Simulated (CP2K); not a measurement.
**InSiH4O (SMILES [SiH3][O][InH]) at IPEA1-xTB**

What is the energy difference between two shapes of InSiH4O at IPEA1-xTB? 

The calculation is run with CP2K 2026.2.

4 further runs of the same task are left out: 1 that didn't finish, 3 set aside as unsound or not needed.

## (1) The molecule

The species is InSiH4O (7 atoms), meant as a doublet with charge 0. SMILES: `[SiH3][O][InH]`. The shape is that of a PBE0-D4/def2-TZVP optimisation. This is one conformer, not always the lowest.

Bond lengths: Si1–O2 1.625 Å, O2–In3 2.002 Å, Si1–H4 1.490 Å, Si1–H5 1.495 Å, Si1–H6 1.490 Å, In3–H7 1.772 Å. Angles: Si1–O2–In3 141.8°, O2–Si1–H4 110.7°, O2–Si1–H5 111.9°, O2–Si1–H6 110.7°, O2–In3–H7 112.6°, H4–Si1–H5 107.6°, H4–Si1–H6 108.2°, H5–Si1–H6 107.6°.

## (2) Energy and gradient at IPEA1-xTB

File calc.py:

```python
import numpy as np
from ase import Atoms
from ase.calculators.cp2k import CP2K

atoms = Atoms(['Si', 'O', 'In', 'H', 'H', 'H', 'H'],
              positions=[(-0.961400, 0.595700, -0.254400),
                         (0.217200, -0.339900, 0.357900),
                         (2.098000, -0.929600, 0.008900),
                         (-2.179400, -0.213500, -0.541700),
                         (-0.544700, 1.254700, -1.529400),
                         (-1.334200, 1.670800, 0.708000),
                         (2.704600, -2.038200, 1.250700)])
atoms.set_cell([14.9, 13.7, 12.8])
atoms.center()
template = """
&FORCE_EVAL
 METHOD QS
 &DFT
  MULTIPLICITY 2
  UKS T
  &QS
   METHOD XTB
   EPS_DEFAULT 1.0E-10
   &XTB
    GFN_TYPE TBLITE
    &TBLITE
     METHOD IPEA1
    &END TBLITE
    CHECK_ATOMIC_CHARGES F
   &END XTB
  &END QS
  &POISSON
   PERIODIC NONE
   POISSON_SOLVER ANALYTIC
  &END POISSON
  &SCF
   SCF_GUESS ATOMIC
   EPS_SCF 1.0E-07
   MAX_SCF 150
   ADDED_MOS 2
   &DIAGONALIZATION
    ALGORITHM STANDARD
   &END DIAGONALIZATION
   &MIXING
    METHOD DIRECT_P_MIXING
    ALPHA 0.4
   &END MIXING
  &END SCF
  &PRINT
   &MOMENTS
    PERIODIC F
    REFERENCE COM
    MAX_MOMENT 1
   &END MOMENTS
   &MO ON
    ENERGIES T
    OCCUPATION_NUMBERS T
    NDIGITS 6
    &EACH
     QS_SCF 0
    &END EACH
    ADD_LAST NUMERIC
   &END MO
   &HIRSHFELD OFF
   &END HIRSHFELD
  &END PRINT
 &END DFT
 &SUBSYS
 &END SUBSYS
&END FORCE_EVAL
"""
calculator = CP2K(command="cp2k.psmp -s", label="calc", inp=template, basis_set=None, basis_set_file=None, potential_file=None, pseudo_potential=None, xc=None, cutoff=None, max_scf=None, charge=None, uks=False,
            force_eval_method=None, print_level="LOW", poisson_solver=None, stress_tensor=False)
atoms.calc = calculator
e = atoms.get_potential_energy()
f = atoms.get_forces()
print(f"energy = {e:.6f} eV")
print("forces (eV/angstrom):")
for s, v in zip(atoms.get_chemical_symbols(), f):
    print(f"{s:2s} {v[0]:10.5f} {v[1]:10.5f} {v[2]:10.5f}")
```

The run is started by

```bash
$ OMP_NUM_THREADS=1 python calc.py
```

Standard output:

```text
energy = -282.483799 eV
forces (eV/angstrom):
Si   -0.25290   -0.05350    0.24299
O    -1.36923    0.97978   -0.55258
In    0.68739   -0.23322   -0.10277
H     0.85381    0.60263    0.16819
H    -0.30495   -0.41332    0.82903
H     0.25372   -0.73416   -0.71763
H     0.13216   -0.14821    0.13278
```

calc.out:

```text
CP2K| version string:                                       CP2K version 2026.2
 CP2K| Input file name                                                  calc.inp

[... 19 lines left out ...]
 *** WARNING in qs_kind_types.F:2330 :: Information provided in the input ***
[... 73 lines left out ...]
  Step     Update method      Time    Convergence         Total energy    Change
[... 34 lines left out ...]
  Repulsive potential energy:                                   0.05660527714488
[... 2 lines left out ...]
  Non-self consistent dispersion energy:                       -0.00179993606338
[... 4 lines left out ...]
  Total energy:                                               -10.38108903788408
[... 3 lines left out ...]
 TB_DIPOLE| Ref. Point [Bohr]      16.08736847      12.19269585      12.35166351
[... 2 lines left out ...]
 TB_DIPOLE| Derivative [a.u.]       0.00000000       0.00000000       0.00000000
[... 49 lines left out ...]
 -------------------------------------------------------------------------------
```

It took 1.5 s on 1 thread of Arm Neoverse N1, shared host; peak memory 0.14 GiB.

## (3) The distorted shape at the same level

File calc.py:

```python
import numpy as np
from ase import Atoms
from ase.calculators.cp2k import CP2K

atoms = Atoms(['Si', 'O', 'In', 'H', 'H', 'H', 'H'],
              positions=[(-1.006681, 0.541831, -0.275689),
                         (0.242705, -0.450964, 0.222268),
                         (2.003915, -1.114573, -0.083536),
                         (-2.174964, -0.329003, -0.548395),
                         (-0.462935, 1.138294, -1.581733),
                         (-1.267393, 1.768057, 0.709218),
                         (2.710459, -2.024337, 1.311267)])
atoms.set_cell([14.9, 13.8, 12.9])
atoms.center()
inp = """
&FORCE_EVAL
    METHOD Quickstep
    &DFT
        CHARGE 0
        MULTIPLICITY 2
        SPIN_POLARIZED T
        # Quickstep
        &QS
            METHOD XTB
            EPS_DEFAULT 1.0E-10
            &XTB
                GFN_TYPE TBLITE
                &TBLITE
                    METHOD IPEA1
                &END TBLITE
                CHECK_ATOMIC_CHARGES F
            &END XTB
        &END QS
        # cluster boundary conditions
        &POISSON
            PERIODIC NONE
            POISSON_SOLVER ANALYTIC
        &END POISSON
        &SCF
            SCF_GUESS ATOMIC
            EPS_SCF 1.0E-07
            MAX_SCF 150
            ADDED_MOS 2
            &DIAGONALIZATION
                ALGORITHM STANDARD
            &END DIAGONALIZATION
            &MIXING
                METHOD DIRECT_P_MIXING
                ALPHA 0.4
            &END MIXING
        &END SCF
        &PRINT
            &MOMENTS
                PERIODIC F
                REFERENCE COM
                MAX_MOMENT 1
            &END MOMENTS
            &MO ON
                ENERGIES T
                OCCUPATION_NUMBERS T
                NDIGITS 6
                &EACH
                    QS_SCF 0
                &END EACH
                ADD_LAST NUMERIC
            &END MO
            &HIRSHFELD OFF
            &END HIRSHFELD
        &END PRINT
    &END DFT
    &SUBSYS
    &END SUBSYS
&END FORCE_EVAL
"""
calculator = CP2K(command="cp2k.psmp -s", label="calc", inp=inp, basis_set=None, basis_set_file=None, potential_file=None, pseudo_potential=None, xc=None, cutoff=None, max_scf=None, charge=None, uks=False,
            force_eval_method=None, print_level="LOW", poisson_solver=None, stress_tensor=False)
atoms.calc = calculator
e = atoms.get_potential_energy()
f = atoms.get_forces()
print(f"energy = {e:.6f} eV")
print("forces (eV/angstrom):")
for s, v in zip(atoms.get_chemical_symbols(), f):
    print(f"{s:2s} {v[0]:10.5f} {v[1]:10.5f} {v[2]:10.5f}")
```

The run is started by

```bash
$ OMP_NUM_THREADS=1 python calc.py
```

Standard output:

```text
energy = -281.978690 eV
forces (eV/angstrom):
Si    1.38736    0.34367    0.36713
O    -3.62164    2.16695   -0.13279
In    2.19862   -1.00154   -0.03720
H     0.67188    0.91974    0.26537
H    -0.91300   -0.40996    1.27788
H     0.28188   -2.08468   -1.57375
H    -0.00510    0.06581   -0.16664
```

calc.out:

```text
CP2K| version string:                                       CP2K version 2026.2
 CP2K| Input file name                                                  calc.inp

[... 19 lines left out ...]
 *** WARNING in qs_kind_types.F:2330 :: Information provided in the input ***
[... 73 lines left out ...]
  Step     Update method      Time    Convergence         Total energy    Change
[... 34 lines left out ...]
  Repulsive potential energy:                                   0.04897171750694
[... 2 lines left out ...]
  Non-self consistent dispersion energy:                       -0.00180697213321
[... 4 lines left out ...]
  Total energy:                                               -10.36252663696311
[... 3 lines left out ...]
 TB_DIPOLE| Ref. Point [Bohr]      15.94419152      11.89629824      12.28320538
[... 2 lines left out ...]
 TB_DIPOLE| Derivative [a.u.]       0.00000000       0.00000000       0.00000000
[... 49 lines left out ...]
 -------------------------------------------------------------------------------
```

Run time: 1.4 s. Hardware: 1 thread of Arm Neoverse N1, shared host; peak memory 0.14 GiB.

## (4) Results

Level: IPEA1-xTB.

```
                                                  quantity         value
                                 first shape: total energy  -10.38109 Eh
    first shape: dipole moment (from atomic charges alone)        3.28 D
           first shape: HOMO energy (highest over α and β)     -10.64 eV
            first shape: LUMO energy (lowest over α and β)     -10.03 eV
                             distorted shape: total energy  -10.36253 Eh
distorted shape: dipole moment (from atomic charges alone)        2.52 D
       distorted shape: HOMO energy (highest over α and β)     -10.45 eV
        distorted shape: LUMO energy (lowest over α and β)      -9.87 eV
                    energy change with the atoms displaced      0.505 eV
```

What this shows: With the atoms displaced the energy rises by 0.51 eV (11.6 kcal/mol). The first shape isn't relaxed at this level, so the change isn't measured from a minimum. The dipole (first shape) comes from point charges on the atoms alone, without atomic dipoles, so it is partial. The dipole (distorted shape) comes from point charges on the atoms alone, without atomic dipoles, so it is partial.
